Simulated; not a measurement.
# HF/STO-3G run of C2H2O (oxirene)

What is the electronic atomisation energy of C2H2O (oxirene) at HF/STO-3G? 

The results are computed with an electronic-structure code.

## (1) The system as given

The species is C2H2O (5 atoms), typed as a singlet with charge 0. As SMILES, `C1=CO1`. Geometry: relaxed at PBE0-D4/def2-TZVP.

Bond lengths: C1–C2 1.260 Å, C1–O3 1.481 Å, C2–O3 1.480 Å, C1–H4 1.071 Å, C2–H5 1.071 Å. Angles: C1–C2–O3 64.8°, C2–C1–O3 64.8°, C1–O3–C2 50.4°, C1–C2–H5 162.0°, O3–C2–H5 133.2°, C2–C1–H4 162.0°, O3–C1–H4 133.2°.

## (2) A single-point energy at HF/STO-3G

Contents of in.yaml:

```yaml
crystal:
  periodic: [false, false, false]
  atoms:
    - {symbol: C, position_ang: [-0.550820, -0.179980, -0.281690]}
    - {symbol: C, position_ang: [0.460490, 0.413850, 0.178260]}
    - {symbol: O, position_ang: [0.401180, -1.038480, 0.459010]}
    - {symbol: H, position_ang: [-1.479160, -0.375050, -0.779730]}
    - {symbol: H, position_ang: [1.168330, 1.179640, 0.424140]}
basis:
  gaussian:
    orbitals: STO-3G
hamiltonian:
  xc: hf
accuracy: high
output: {orbitals: {seedname: orbitals}}
```

On the command line:

```sh
dft run in.yaml --threads 1 --pin off --max-ram 3480MiB --events-out events.jsonl --progress --plain --runs-dir runs
```

What it wrote:

```text
Warning: RAYON_NUM_THREADS=1 ignored (pool sized by the plan → 1); use --threads N
Functional definition: HF
  name "HF"
  exchange = exact_x
  correlation = 0
304 factors; integrals over basis functions are off by at most 3.9e-8 eV
mean field evaluation 1: about -4068.4061 eV, gradient 2.8e1 eV
mean field evaluation 2: about -4068.5102 eV, gradient 2.8e1 eV
mean field evaluation 4: about -4071.4513 eV, gradient 1.2e0 eV
mean field evaluation 8: about -4071.4559 eV, gradient 5.4e-5 eV
mean field -4071.45592545 eV, -149.6232455284 hartree, gradient 5.7e-9 eV, S^2 0.000000; 0 other end points of the search recorded, 0 dependent functions left out
reference -4071.45592545 eV, -149.6232455284 hartree; 11, 11 occupied and 6, 6 virtual orbitals, 304 factors
Total energy: -4071.45592545 eV, -149.6232455284 hartree
```

Wall time 0.1 s (1 thread of Arm Neoverse V1, shared host).

## (3) The C atom

Contents of in.yaml:

```yaml
crystal:
  periodic: [false, false, false]
  atoms:
    - {symbol: C, position_ang: [0.000000, 0.000000, 0.000000]}
basis:
  gaussian: {orbitals: STO-3G}
magnetization: {spin_polarized: true, initial_magnetization: 2}
hamiltonian: {xc: hf}
accuracy: high
```

Run the same way, it converges to -37.19839 Eh (log not shown).

## (4) The H atom, same level

Contents of run.yaml:

```yaml
crystal:
  periodic: [false, false, false]
  atoms:
    - symbol: H
      position_ang: [0.000000, 0.000000, 0.000000]
basis:
  gaussian:
    orbitals: STO-3G
hamiltonian:
  xc: hf
magnetization:
  spin_polarized: true
  initial_magnetization: 1
accuracy: high
```

Run the same way, it converges to -0.46658 Eh (log not shown).

## (5) The O atom

Contents of job.yaml:

```yaml
crystal:
  periodic: [false, false, false]
  atoms:
    - {symbol: O, position_ang: [0.000000, 0.000000, 0.000000]}
basis:
  gaussian:
    orbitals: STO-3G
magnetization:
  spin_polarized: true
  initial_magnetization: 2
hamiltonian:
  xc: hf
accuracy: high
```

Run the same way, it converges to -73.80415 Eh (log not shown).

## (6) Results

At HF/STO-3G:

```
                     quantity          value
       molecule: total energy  -149.62325 Eh
        molecule: HOMO energy       -6.96 eV
        molecule: LUMO energy        8.44 eV
      molecule: HOMO–LUMO gap       15.40 eV
         C atom: total energy   -37.19839 Eh
                 C atom: ⟨S²⟩          2.000
         H atom: total energy    -0.46658 Eh
                 H atom: ⟨S²⟩          0.750
         O atom: total energy   -73.80415 Eh
                 O atom: ⟨S²⟩          2.000
electronic atomisation energy      13.310 eV
```

Taking the molecule apart into free atoms costs 13.31 eV (1284 kJ/mol), before zero-point energy and without spin-orbit coupling. Hartree–Fock lacks the correlation of the bonding pairs, which as a rule makes this value much too low; in minimal bases other errors can mask that.
